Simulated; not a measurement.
# SiSn2: the cell at several levels of theory, part 2 of 2

The system is SiSn2, ordered on the diamond lattice (P-3m1) with 6 atoms a cell, a generated structure that needn't be the ground state.

Plane waves.

## Step 3: Relaxation with r2SCAN

The cell of step 2 is the starting point.

Input file input.yaml:

```yaml
crystal:
  lattice:
    - [4.4341928138, 0.0, 0.0]
    - [-2.2170964069, 3.840123622, 0.0]
    - [0.0, 0.0, 10.8688468126]
  atoms:
    - { symbol: Si, position: [0.3333333333, 0.6666666667, 0.7071130152] }
    - { symbol: Sn, position: [0.0, 0.0, 0.3670406242] }
    - { symbol: Sn, position: [0.6666666667, 0.3333333333, 0.0519868864] }
    - { symbol: Sn, position: [0.0, 0.0, 0.6329593758] }
    - { symbol: Si, position: [0.6666666667, 0.3333333333, 0.2928869848] }
    - { symbol: Sn, position: [0.3333333333, 0.6666666667, 0.9480131136] }
kpoints:
  mp_grid: { grid: [6, 6, 2] }
hamiltonian:
  xc: r2scan
scf:
  occupations: { method: fermi_dirac, width: 0.02 }
relax:
  f_tol: 0.005
  cell: {}
output:
  write_density: true
  write_potential: true
  elf: true
  volumetric_format: npy
```

Command:

```bash
> dft run input.yaml --threads 4 --pin off --max-ram 6451MiB --backend cpu --events-out ev --progress --plain --runs-dir out
```

Log:

```text
Warning: RAYON_NUM_THREADS=4 ignored (pool sized by the plan → 4); use --threads N
Engine: dft, aarch64-unknown-linux-gnu
Pseudopotentials: kind: paw
Pseudopotential: Si, paw, valence charge 4, recommended cutoff 500 eV (meta_gga), Si.paw
Pseudopotential: Sn, paw, valence charge 14, recommended cutoff 500 eV (meta_gga), Sn.paw
Functional definition: r2SCAN
  parameter k0 = 0.174
  parameter k1 = 0.065
  parameter a1 = 4.9479
  exchange = r2scan_x(k0 = k0, k1 = k1, a1 = a1)
  correlation = r2scan_c
Crystal: 6 atoms, lattice volume = 185.073 Å³
Basis set: ecut = 500 eV, 4593 PW (Γ), exchange–correlation on 144×144×320 points (64 copies of the dense FFT grid, shifted against one another)
Bands: 39, of which v1, the nominal top of the filled ones, is band 32 counted from 1 (31 counted from 0)
Symmetry: 12 space group operations
Space group: P-3m1 (ITA 164), of the structure as read, at distance tolerance 5.7e-5 Å
k-points: 14 of 72
Non-local potential: Si, projectors of the file, l = 0: 2, l = 1: 2, l = 2: 2
Non-local potential: Sn, projectors of the file, l = 0: 2, l = 1: 2, l = 2: 2, l = 3: 2
PAW form: soft (Blöchl's): semilocal exchange-correlation on the pseudo side does not see the compensation charge
PAW frozen core: Si, regenerated for the run's functional (the file was generated under x = pbe(κ = 0.804, μ = 0.2195149727645171), c = pbe(β = 0.06672455060314922))
PAW frozen core: Sn, regenerated for the run's functional (the file was generated under x = pbe(κ = 0.804, μ = 0.2195149727645171), c = pbe(β = 0.06672455060314922))
PAW one-centre angular grid: Si, 302 points (default); XC on 160 Gauss nodes
PAW one-centre angular grid: Sn, 590 points (default); XC on 249 of its mesh's 2787 points in the sphere
Initial density: superposition of atomic densities (neutral atoms: chi_scale 0, normalization atom), corrected by the library's trained network
Initial wavefunctions: pseudopotential atomic-orbital guess
Functional: x = r2scan, c = r2scan; τ floored in thin density (d = 2e-4 eV/Å³)
SCF iter   1: F=—  HF=-25431.768684 eV  |F-HF|=—  |Δ(HF+E_count)|=         —  Δρ=4.88e-3  dr2=1.28e-1  dr2_τ=1.60e-2  ethr=1.77e-3  ⟨swp⟩=7.6  Hψ=2459  notcnv=0
preconditioner: auto → LDOS  [insulator: Δε(μ)=0.221 eV  Ē_g=7.539 eV  σ=0.020 eV  W_gap=0.66  n_scr=36 (ndim 8)  ℏωp=13.4 eV  f_vac=0.039  D(μ)=0.95/eV (n_scr^D=2)  ε∞_Penn≈4.1  β→1.0]
SCF iter   2: F=—  HF=-25431.779152 eV  |F-HF|=—  |Δ(HF+E_count)|=   1.05e-2  Δρ=2.13e-3  dr2=3.50e-2  dr2_τ=1.99e-4  ethr=2.00e-4  ⟨swp⟩=4.3  Hψ=1282  notcnv=0  defer=23
SCF iter   3: F=—  HF=-25431.772308 eV  |F-HF|=—  |Δ(HF+E_count)|=   6.84e-3  Δρ=8.33e-4  dr2=5.45e-3  dr2_τ=4.73e-5  ethr=5.47e-5  ⟨swp⟩=3.4  Hψ=1118  notcnv=0  defer=23
SCF iter   4: F=—  HF=-25431.771522 eV  |F-HF|=—  |Δ(HF+E_count)|=   7.87e-4  Δρ=3.27e-4  dr2=6.07e-4  dr2_τ=6.55e-6  ethr=8.52e-6  ⟨swp⟩=2.8  Hψ=1071  notcnv=0  defer=23
SCF iter   5: F=—  HF=-25431.771361 eV  |F-HF|=—  |Δ(HF+E_count)|=   1.60e-4  Δρ=6.73e-5  dr2=2.38e-5  dr2_τ=1.32e-7  ethr=9.49e-7  ⟨swp⟩=2.2  Hψ=724  notcnv=0  defer=23
SCF iter   6: F=—  HF=-25431.771340 eV  |F-HF|=—  |Δ(HF+E_count)|=   2.12e-5  Δρ=1.35e-5  dr2=4.72e-7  dr2_τ=9.29e-9  ethr=3.72e-8  ⟨swp⟩=2.0  Hψ=995  notcnv=0  defer=23
SCF iter   7: F=-25431.771340 eV  HF=-25431.771340 eV  |F-HF|=5.11e-9  |Δ(HF+E_count)|=   2.65e-7  Δρ=3.45e-6  dr2=2.99e-8  dr2_τ=8.44e-10  ethr=1.56e-10  ⟨swp⟩=9.9  Hψ=3655  notcnv=0
SCF 1 converged in 7 iterations: F = -25431.771340 eV  dr2 = 2.99e-8
relax step   1: F+E_penalty+E_count = -25431.77134023 eV  Δ(F+E_penalty+E_count) = +0.000e0 eV  max|allowed force component| = 1.408e-1 eV/Å  Δτ_max = 0.0000 Å  P = -1.628 GPa  Ω = 185.073 Å³  (7 SCF iters, dr2 threshold 1.00e-7 eV, accepted)
Crystal: 6 atoms, lattice volume = 173.003 Å³
Basis set: ecut = 500 eV, 4341 PW (Γ), exchange–correlation on 144×144×320 points (64 copies of the dense FFT grid, shifted against one another)
Initial density: handed on by an earlier stage of this run
Initial wavefunctions: those handed on with the density
iter 1 solved again at ethr=3.73e-5 eV; its pass at ethr=3.10e-3 eV (dr2=2.39e-2 eV) is discarded
SCF iter   1: F=—  HF=-25431.495014 eV  |F-HF|=—  |Δ(HF+E_count)|=         —  Δρ=3.69e-3  dr2=2.33e-2  dr2_τ=1.68e-1  ethr=3.73e-5  ⟨swp⟩=2.7  Hψ=3209  notcnv=0
preconditioner: auto → LDOS  [insulator: Δε(μ)=0.048 eV  Ē_g=18.507 eV  σ=0.020 eV  W_gap=0.52  n_scr=36 (ndim 8)  ℏωp=22.6 eV  f_vac=0.014  D(μ)=0.68/eV (n_scr^D=2)  ε∞_Penn≈2.5  β→1.0]
SCF iter   2: F=—  HF=-25431.704563 eV  |F-HF|=—  |Δ(HF+E_count)|=   2.10e-1  Δρ=1.60e-3  dr2=1.11e-2  dr2_τ=1.72e-4  ethr=3.64e-5  ⟨swp⟩=4.3  Hψ=1269  notcnv=0
preconditioner: auto → Resta (q_TF=auto, 2.312 Å⁻¹)  ε∞=2.5  [insulator: Δε(μ)=0.166 eV  Ē_g=18.496 eV  σ=0.020 eV  W_gap=0.97  n_scr=36 (ndim 8)  ℏωp=22.6 eV  f_vac=0.024  D(μ)=0.06/eV (n_scr^D=0)  ε∞_Penn≈2.5  β→0.5]
SCF iter   3: F=—  HF=-25431.702310 eV  |F-HF|=—  |Δ(HF+E_count)|=   2.25e-3  Δρ=7.95e-4  dr2=1.22e-3  dr2_τ=1.92e-5  ethr=1.74e-5  ⟨swp⟩=3.4  Hψ=1168  notcnv=0
SCF iter   4: F=—  HF=-25431.702493 eV  |F-HF|=—  |Δ(HF+E_count)|=   1.83e-4  Δρ=1.95e-4  dr2=6.31e-5  dr2_τ=3.78e-6  ethr=1.90e-6  ⟨swp⟩=2.5  Hψ=908  notcnv=0
SCF iter   5: F=—  HF=-25431.702479 eV  |F-HF|=—  |Δ(HF+E_count)|=   1.40e-5  Δρ=2.81e-5  dr2=3.71e-6  dr2_τ=1.67e-7  ethr=9.86e-8  ⟨swp⟩=2.0  Hψ=921  notcnv=0
SCF iter   6: F=-25431.702479 eV  HF=-25431.702479 eV  |F-HF|=1.27e-7  |Δ(HF+E_count)|=   5.15e-7  Δρ=1.20e-5  dr2=2.82e-7  dr2_τ=6.78e-9  ethr=9.37e-10  ⟨swp⟩=10.1  Hψ=3894  notcnv=0
SCF 2 converged in 6 iterations: F = -25431.702479 eV  dr2 = 2.82e-7
relax step   2: F+E_penalty+E_count = -25431.70247943 eV  Δ(F+E_penalty+E_count) = +6.886e-2 eV  max|allowed force component| = 6.851e-1 eV/Å  Δτ_max = 0.0680 Å  P = +2.206 GPa  Ω = 173.003 Å³  energy of the carried Pulay correction = +3.525e-4 eV  (6 SCF iters, dr2 threshold 6.00e-7 eV, rejected (line search))
Crystal: 6 atoms, lattice volume = 178.578 Å³
Basis set: ecut = 500 eV, 4461 PW (Γ), exchange–correlation on 144×144×320 points (64 copies of the dense FFT grid, shifted against one another)
iter 1 solved again at ethr=2.69e-5 eV; its pass at ethr=3.10e-3 eV (dr2=1.72e-2 eV) is discarded
SCF iter   1: F=—  HF=-25431.602962 eV  |F-HF|=—  |Δ(HF+E_count)|=         —  Δρ=3.24e-3  dr2=1.74e-2  dr2_τ=1.36e-1  ethr=2.69e-5  ⟨swp⟩=2.9  Hψ=3240  notcnv=0
preconditioner: auto → LDOS  [metal: Δε(μ)=0.035 eV  Ē_g=18.354 eV  σ=0.020 eV  W_gap=0.40  n_scr=36 (ndim 8)  ℏωp=22.2 eV  f_vac=0.036  D(μ)=0.75/eV (n_scr^D=2)  β→1.0]
SCF iter   2: F=—  HF=-25431.811071 eV  |F-HF|=—  |Δ(HF+E_count)|=   2.08e-1  Δρ=2.61e-3  dr2=4.08e-2  dr2_τ=4.10e-4  ethr=2.69e-5  ⟨swp⟩=4.4  Hψ=1429  notcnv=0  recentre
SCF iter   3: F=—  HF=-25431.801977 eV  |F-HF|=—  |Δ(HF+E_count)|=   9.09e-3  Δρ=1.54e-3  dr2=3.67e-3  dr2_τ=2.44e-5  ethr=2.69e-5  ⟨swp⟩=4.1  Hψ=1215  notcnv=0  defer=3
SCF iter   4: F=—  HF=-25431.802630 eV  |F-HF|=—  |Δ(HF+E_count)|=   6.53e-4  Δρ=6.62e-4  dr2=1.22e-3  dr2_τ=3.19e-5  ethr=5.73e-6  ⟨swp⟩=2.6  Hψ=1034  notcnv=0  defer=5
SCF iter   5: F=—  HF=-25431.802276 eV  |F-HF|=—  |Δ(HF+E_count)|=   3.54e-4  Δρ=1.96e-4  dr2=1.27e-4  dr2_τ=1.30e-6  ethr=1.91e-6  ⟨swp⟩=2.1  Hψ=954  notcnv=0  defer=5
SCF iter   6: F=—  HF=-25431.802263 eV  |F-HF|=—  |Δ(HF+E_count)|=   1.30e-5  Δρ=3.97e-5  dr2=3.70e-6  dr2_τ=5.75e-8  ethr=1.98e-7  ⟨swp⟩=2.0  Hψ=988  notcnv=0  defer=5
SCF iter   7: F=—  HF=-25431.802243 eV  |F-HF|=—  |Δ(HF+E_count)|=   2.09e-5  Δρ=5.55e-6  dr2=8.16e-8  dr2_τ=2.30e-9  ethr=5.78e-9  ⟨swp⟩=2.0  Hψ=953  notcnv=0  defer=5
SCF iter   8: F=—  HF=-25431.802243 eV  |F-HF|=—  |Δ(HF+E_count)|=   1.22e-9  Δρ=1.48e-6  dr2=4.58e-9  dr2_τ=1.50e-10  ethr=1.28e-10  ⟨swp⟩=2.0  Hψ=982  notcnv=0  defer=5
SCF iter   9: F=—  HF=-25431.802243 eV  |F-HF|=—  |Δ(HF+E_count)|=   1.17e-9  Δρ=2.54e-7  dr2=9.16e-11  dr2_τ=2.28e-12  ethr=7.15e-12  ⟨swp⟩=2.0  Hψ=848  notcnv=0  defer=5
SCF iter  10: F=-25431.802243 eV  HF=-25431.802243 eV  |F-HF|=7.28e-12  |Δ(HF+E_count)|=  6.91e-11  Δρ=6.01e-8  dr2=8.14e-12  dr2_τ=1.26e-13  ethr=1.00e-12  ⟨swp⟩=6.9  Hψ=2608  notcnv=0
SCF 3 converged in 10 iterations: F = -25431.802243 eV  dr2 = 8.14e-12
relax step   3: F+E_penalty+E_count = -25431.80224253 eV  Δ(F+E_penalty+E_count) = -3.090e-2 eV  max|allowed force component| = 1.198e-1 eV/Å  Δτ_max = 0.0032 Å  P = +0.194 GPa  Ω = 178.578 Å³  energy of the carried Pulay correction = +1.868e-4 eV  (10 SCF iters, accepted)
[... 11 lines left out ...]
relax step   4: F+E_penalty+E_count = -25431.80430320 eV  Δ(F+E_penalty+E_count) = -2.061e-3 eV  max|allowed force component| = 1.669e-2 eV/Å  Δτ_max = 0.0106 Å  P = -0.019 GPa  Ω = 179.349 Å³  energy of the carried Pulay correction = +1.642e-4 eV  (6 SCF iters, dr2 threshold 6.00e-7 eV, accepted)
[... 11 lines left out ...]
relax step   5: F+E_penalty+E_count = -25431.80438580 eV  Δ(F+E_penalty+E_count) = -8.261e-5 eV  max|allowed force component| = 3.856e-3 eV/Å  Δτ_max = 0.0029 Å  P = +0.000 GPa  Ω = 179.263 Å³  energy of the carried Pulay correction = +1.667e-4 eV  (6 SCF iters, dr2 threshold 1.74e-8 eV, accepted)
Basis set: ecut = 500 eV, 4473 PW (Γ), exchange–correlation on 128×128×320 points (64 copies of the dense FFT grid, shifted against one another)
Initial wavefunctions: pseudopotential atomic-orbital guess (no wavefunctions were taken with the density)
iter 1 solved again at ethr=1.44e-7 eV; its pass at ethr=3.10e-3 eV (dr2=9.19e-5 eV) is discarded
SCF iter   1: F=—  HF=-25431.804200 eV  |F-HF|=—  |Δ(HF+E_count)|=         —  Δρ=8.48e-6  dr2=1.67e-8  dr2_τ=6.03e-8  ethr=1.44e-7  ⟨swp⟩=4.0  Hψ=4047  notcnv=0
eigensolver tolerance schedule: the retry pair's looser diagonalisation over-reported the residual by 5497.67 of it (diagonalisation noise at 0.34 of the residual, at the tolerance the schedule requests for it); recorded, not acted on — ethr = c·dr2/N_el stays at c = 1.0e-1
preconditioner: auto → LDOS  [metal: Δε(μ)=0.045 eV  Ē_g=7.665 eV  σ=0.020 eV  W_gap=0.47  n_scr=36 (ndim 8)  ℏωp=13.6 eV  f_vac=0.030  D(μ)=0.81/eV (n_scr^D=2)  β→1.0]
SCF iter   2: F=—  HF=-25431.804222 eV  |F-HF|=—  |Δ(HF+E_count)|=   2.20e-5  Δρ=1.39e-6  dr2=1.33e-8  dr2_τ=1.52e-10  ethr=2.61e-11  ⟨swp⟩=3.6  Hψ=1426  notcnv=0
SCF iter   3: F=—  HF=-25431.804222 eV  |F-HF|=—  |Δ(HF+E_count)|=   1.11e-9  Δρ=9.36e-7  dr2=8.70e-9  dr2_τ=6.01e-11  ethr=2.07e-11  ⟨swp⟩=2.0  Hψ=998  notcnv=0
SCF iter   4: F=—  HF=-25431.804222 eV  |F-HF|=—  |Δ(HF+E_count)|=   1.13e-9  Δρ=3.93e-7  dr2=1.05e-9  dr2_τ=1.74e-12  ethr=1.36e-11  ⟨swp⟩=1.9  Hψ=609  notcnv=0
SCF iter   5: F=—  HF=-25431.804222 eV  |F-HF|=—  |Δ(HF+E_count)|=  1.75e-10  Δρ=9.25e-8  dr2=6.35e-11  dr2_τ=1.58e-13  ethr=1.64e-12  ⟨swp⟩=2.9  Hψ=970  notcnv=0
SCF iter   6: F=-25431.804222 eV  HF=-25431.804222 eV  |F-HF|=1.09e-11  |Δ(HF+E_count)|=  3.64e-12  Δρ=1.83e-8  dr2=2.02e-12  dr2_τ=1.39e-14  ethr=1.00e-12  ⟨swp⟩=6.1  Hψ=2341  notcnv=0
SCF 6 converged in 6 iterations: F = -25431.804222 eV  dr2 = 2.02e-12
relax step   6: F+E_penalty+E_count = -25431.80422186 eV  Δ(F+E_penalty+E_count) = +1.639e-4 eV  max|allowed force component| = 3.864e-3 eV/Å  Δτ_max = 0.0000 Å  P = +0.000 GPa  Ω = 179.263 Å³  stress off target by 4.79e-4 GPa  SCF on the basis re-selected at this cell (its energy is not comparable with the rows above)  (6 SCF iters)
basis re-selected at this cell: Δ(F+E_penalty+E_count) = +1.639e-4 eV, ΔP = -0.000 GPa vs the last step (what re-selecting the basis moved, of the pressure what is left beyond the Pulay correction that the steps carried, after the strain that the cell walked since its last selection, with what the two solves' SCF thresholds leave and, on support functions, any second-order correction that the steps lacked; it is no measure of the basis error at this ecutwfc). The dense FFT grid was sized anew with the basis: this SCF ran on 32×32×80 points, the steps before it on 36×36×80, so part of this shift can come from that change (see relax.cell in the input reference). This SCF's stress stands 4.79e-4 GPa from its target on what of the cell is left free (relax.cell.stress_tol is 5.00e-2 GPa) and its largest allowed force component is 3.86e-3 eV/Å (relax.f_tol is 5.00e-3 eV/Å): within both
SCF converged after 6 iterations
Free energy (F): -25431.804222 eV
Harris-Foulkes:  -25431.804222 eV  (|F-HF|=1.09e-11)
Internal energy: -25431.803193 eV  (E = F + TS)
E sigma→0 (E₀):  -25431.803707 eV
Entropy (-TS):   -0.001029 eV (-0.172 meV/atom)
Fermi energy:    7.505364 eV
--- Per-component energies (eV) ---
  E_band       = -539.308785
  E_kinetic    = 825.863167
  E_local      = -4969.892009  (includes V_loc(G=0)·N_el)
  E_nonlocal   = -79.827831
  E_hartree    = 2820.771962
  E_xc         = -1597.158819
  E_vxc        = -512.033496  (∫ρ·V_xc dr)
  E_paw        = -17684.974371  (= ΣΔE_a)
  E_vpaw       = -1475.227891  (= ΣTr[D̂ρ^β])
  E_aug_tail   = 0.000008  (compensation charges beyond the density's cutoff)
  E_vtau       = 30.265342  (kinetic-family band-sum trace: ∫τ·v_τ [+ j·A + Jᵃ·Aᵃ] dr)
  E_ewald      = -4749.373713
  E_core_change = 2.788413  (= ΣΔE_core)
  E_smearing   = -0.001029  (= −TS)
  E_closure    = 0.000000  (closes the sum)
  Σ components = -25431.804222   (vs F -25431.804222, Δ=0.00e0)
--- Forces (eV/Å), atoms counted from 1 ---
  atom   1  Si    -0.00000000     0.00000000    -0.00044611
  atom   2  Sn     0.00000000     0.00000000    -0.00386433
  atom   3  Sn     0.00000000     0.00000000    -0.00164405
  atom   4  Sn     0.00000000    -0.00000000     0.00386433
  atom   5  Si     0.00000000    -0.00000000     0.00044611
  atom   6  Sn     0.00000000    -0.00000000     0.00164405
  max |Σ_I F_I| component: 2.08e-17 eV/Å
--- Stress (GPa, compression-positive) ---
        0.000479       0.000000      -0.000000
       -0.000000       0.000479       0.000000
       -0.000000       0.000000      -0.000416
  P = ⅓ Tr σ = 0.0002 GPa (0.002 kbar)
--- Band table (eV; the first three rows and the last of 14) ---
  k-point 0: bands = ["-15.1388", "-15.0093", "-15.0093", "-15.0060", "-15.0060", "-14.9720", "-14.9720", "-14.9493", "-14.9493", "-14.8821", "-14.8821", "-14.8466", "-14.8466", "-14.8213", "-14.7681", "-14.6992", "-14.5277", "-14.5277", "-14.4491", "-14.4491", "-4.1525", "-3.1408", "-2.8635", "1.7670", "1.9836", "5.9554", "5.9554", "6.1371", "6.1371", "7.1967", "7.2931", "7.5419", "7.5438", "7.5438", "8.4770", "9.5072", "9.5072", "9.7702", "10.4961"]
  k-point 1: bands = ["-15.1388", "-15.0125", "-15.0125", "-15.0023", "-15.0023", "-14.9724", "-14.9724", "-14.9492", "-14.9492", "-14.8823", "-14.8823", "-14.8466", "-14.8466", "-14.8213", "-14.7682", "-14.6992", "-14.5277", "-14.5277", "-14.4491", "-14.4491", "-3.8662", "-3.8391", "-2.2499", "0.5164", "4.3120", "4.7012", "5.8430", "5.8430", "6.3501", "6.3501", "7.3311", "7.3311", "7.4969", "7.7768", "9.2094", "10.0097", "10.0097", "10.2055", "10.2055"]
  k-point 2: bands = ["-15.1368", "-15.0117", "-15.0116", "-15.0076", "-14.9959", "-14.9729", "-14.9682", "-14.9498", "-14.9458", "-14.8834", "-14.8823", "-14.8397", "-14.8198", "-14.8183", "-14.7519", "-14.7110", "-14.5537", "-14.5432", "-14.4577", "-14.4398", "-3.8841", "-2.8860", "-2.5892", "1.6921", "1.8489", "4.3273", "4.6056", "5.3495", "5.3710", "5.9190", "6.7016", "6.9319", "8.5321", "8.7345", "9.2841", "9.8558", "10.2671", "10.3638", "10.7805"]
  k-point 13: bands = ["-15.1294", "-15.0334", "-15.0143", "-15.0143", "-14.9669", "-14.9669", "-14.9418", "-14.9418", "-14.8882", "-14.8882", "-14.8726", "-14.8726", "-14.8083", "-14.7080", "-14.7080", "-14.7037", "-14.6729", "-14.5631", "-14.5631", "-14.4073", "-1.5753", "-1.5753", "-1.3423", "0.1616", "0.3999", "0.3999", "3.5091", "3.5091", "3.9479", "4.6265", "4.6265", "4.8439", "10.0193", "10.1167", "10.1167", "10.5260", "10.5260", "10.8364", "11.8551"]
--- Relaxed structure (5 steps of the walk, 4 accepted, 1 SCFs on fresh bases) ---
  F+E_penalty+E_count = -25431.80422186 eV   max|allowed force component| = 3.864e-3 eV/Å   (the final SCF, on the basis selected at the relaxed cell)
  cell:  # Å, volume = 179.2635 Å³
    - [4.387053071897902, -1.598463414679924e-33, -1.038448884772049e-17]
    - [-2.193526535948951, 3.7992994080141425, 5.192244423860254e-18]
    - [-2.545388151868197e-17, 2.2039113497343492e-32, 10.755124943534797]
  atoms:
    - { symbol: Si, position: [0.3333333333333333, 0.6666666666666666, 0.707895424537674] }
    - { symbol: Sn, position: [1.1584563170698099e-19, -4.545098501764578e-34, 0.36746632114973227] }
    - { symbol: Sn, position: [0.6666666666666666, 0.3333333333333333, 0.050962232655253764] }
    - { symbol: Sn, position: [-1.1584563170698022e-19, 5.986991819565753e-34, 0.6325336788502679] }
    - { symbol: Si, position: [0.6666666666666666, 0.3333333333333333, 0.29210457546232627] }
    - { symbol: Sn, position: [0.3333333333333333, 0.6666666666666666, 0.9490377673447461] }
```

It took 40 s on 4 threads of Arm Neoverse N1, shared host; peak memory 0.98 GiB.

Ionic steps:

| step | energy change (meV/atom) | largest force (eV/Å) | pressure (GPa) | volume (Å³/atom) |
| --- | --- | --- | --- | --- |
| 1 | 0.0 | 0.1408 | -1.63 | 30.846 |
| 2* | 11.5 | 0.6851 | 2.21 | 28.834 |
| 3 | -5.2 | 0.1198 | 0.19 | 29.763 |
| 4 | -5.5 | 0.0167 | -0.02 | 29.892 |
| 5 | -5.5 | 0.0039 | 0.00 | 29.877 |
| 6 | -5.5 | 0.0039 | 0.00 | 29.877 |

A star marks a trial step that the optimiser took back.

The table lists every geometry solved, with passes on a fresh basis, whose energies don't compare exactly with the rows above.

|  | before | after | change |
| --- | --- | --- | --- |
| a (Å) | 4.434 | 4.387 | -1.06 % |
| c (Å) | 10.869 | 10.755 | -1.05 % |
| volume (Å³/atom) | 30.846 | 29.877 | -3.14 % |
| shortest distance (Å) | 2.618 | 2.594 | -0.95 % |
| space group | P-3m1 | P-3m1 | same |

Density in a lattice plane of the grid's cell (edges 4.39 and 10.76 Å, at 0.333 of the third edge), which holds Sn and Si.

Values in e/Å³, 12 rows by 6 columns:
```
0.13 0.17 0.13 0.11 0.12 0.11
0.06 0.09 0.06 0.02 0.02 0.02
0.11 0.21 0.12 0.03 0.01 0.03
0.22 0.42 0.22 0.05 0.02 0.05
0.11 0.20 0.11 0.03 0.01 0.03
0.05 0.07 0.05 0.02 0.02 0.02
0.11 0.14 0.11 0.11 0.12 0.11
0.22 0.18 0.22 0.40 0.21 0.40
0.11 0.06 0.12 0.33 0.27 0.33
0.06 0.02 0.06 0.24 0.45 0.24
0.13 0.06 0.13 1.17 8.73 1.25
0.22 0.18 0.22 0.75 3.94 0.78
```
Columns run along the first of these edges and rows up along the second, over one cell in 6 and 12 even steps from the bottom left corner. Atoms in the plane (fractional): Sn at (0.67, 0.05), Si at (0.67, 0.29).

ELF in the same plane.

Ten even steps from ' ' (0.00) to '@' (0.89):
```
++====++**==----==**
------------::::::--
::----::..          
::--==::..          
++####++--        ::
##%%@@%%++..      --
**######++..      --
==++++++--        ::
::--==--..        ..
..----::            
::------::....::..::
==----==++**********
**==--++%%@@**++%%@@
##====**%%%%==++**@@
++::::==**##++++**##
::    ..==%%@@@@%%++
::    ..==++====++==
--....------....::--
++==--++==::    ..--
**++==**++--....::==
```
Columns run along the first of these edges and rows up along the second, over one cell in 10 and 20 even steps from the bottom left corner. Atoms in the plane (fractional): Sn at (0.67, 0.05), Si at (0.67, 0.29).

Both are smooth fields of the valence electrons: close to the nuclei they are not physical.

Maxima of ELF outside the ion cores: 0.91 on the Si–Sn line, 1.0 Å from Si; 0.71 on the Sn–Sn line, 1.4 Å from Sn.

## Step 4: The cells side by side

This closing draws on all 2 parts.

| level | a (Å) | c (Å) | volume (Å³/atom) | space group | SCF geometries |
| --- | --- | --- | --- | --- | --- |
| PBE | 4.434 | 10.869 | 30.846 | P-3m1 | 6 |
| r2SCAN | 4.387 | 10.755 | 29.877 | P-3m1 | 6 |

What this shows: From the start to the first minimum the volume moved by +14.9 %. r2SCAN gives the smallest cell and PBE the largest; they differ by 3.2 % in volume, a mean of 1.1 % in length.
